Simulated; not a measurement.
# SrCd: the cost of one run

Method: DFT PBE, scalar-relativistic, plane waves, PAW.

1 further run of the same task is left out (it didn't finish).

## Step 1: The system as given

It takes space group Pm-3m (No. 221, cubic). Conventional cell: a = 4.063 Å, b = 4.063 Å, c = 4.063 Å, α = 90.00°, β = 90.00°, γ = 90.00°. Around Sr (site symmetry m-3m) lie 8 Cd at 3.52 Å. Cd (site symmetry m-3m) has 8 Sr at 3.52 Å as nearest neighbours.

Coordinates:

```
CELL_PARAMETERS angstrom
4.06267 0.00000 0.00000
0.00000 4.06267 0.00000
0.00000 0.00000 4.06267
ATOMIC_POSITIONS crystal
Sr 0.00000 0.00000 0.00000
Cd 0.50000 0.50000 0.50000
```

This cell comes from an earlier session at PBE: 33.528 Å³/atom at 0.00 GPa, on a 8×8×8 mesh.

The changes: atom 2 (Cd) moved 0.05 Å along x; atom 2 (Cd) moved 0.2 Å along x; strain e6 = +0.02, atoms carried along; strain e5 = +0.01, atoms carried along; all atoms moved at random (σ = 0.15 Å), cell strained at random (1 %); all atoms moved at random (σ = 0.03 Å), cell strained at random (1 %).

## Step 2: Atom 2 (Cd) moved 0.05 Å along x

The input, input.yaml:

```yaml
crystal:
  lattice:
    - [4.0626678088, 0.0, 0.0]
    - [0.0, 4.0626678088, 0.0]
    - [0.0, 0.0, 4.0626678088]
  atoms:
    - { symbol: Sr, position: [0.0, 0.0, 0.0] }
    - { symbol: Cd, position: [0.5123071839, 0.5, 0.5] }
basis:
  ecutwfc: 420
  ecutrho_ratio: 4
kpoints:
  mp_grid: { grid: [8, 8, 8] }
hamiltonian:
  xc: pbe
scf:
  occupations: { method: gaussian, width: 0.05 }
output:
  forces: true
  stress: true
  eigenvalues: true
  write_density: true
  write_potential: true
  elf: true
  volumetric_format: npy
```

Command:

```console
> dft run input.yaml --threads 2 --pin off --max-ram 2662MiB --backend cpu --events-out ev --progress --plain --runs-dir out
```

**Question.** How long does this run take on 2 threads of Intel Xeon Platinum 8375C at 2.90GHz (Ice Lake), shared host, and how much memory does it need?

About 3.5 s, with a peak of 0.46 GiB.
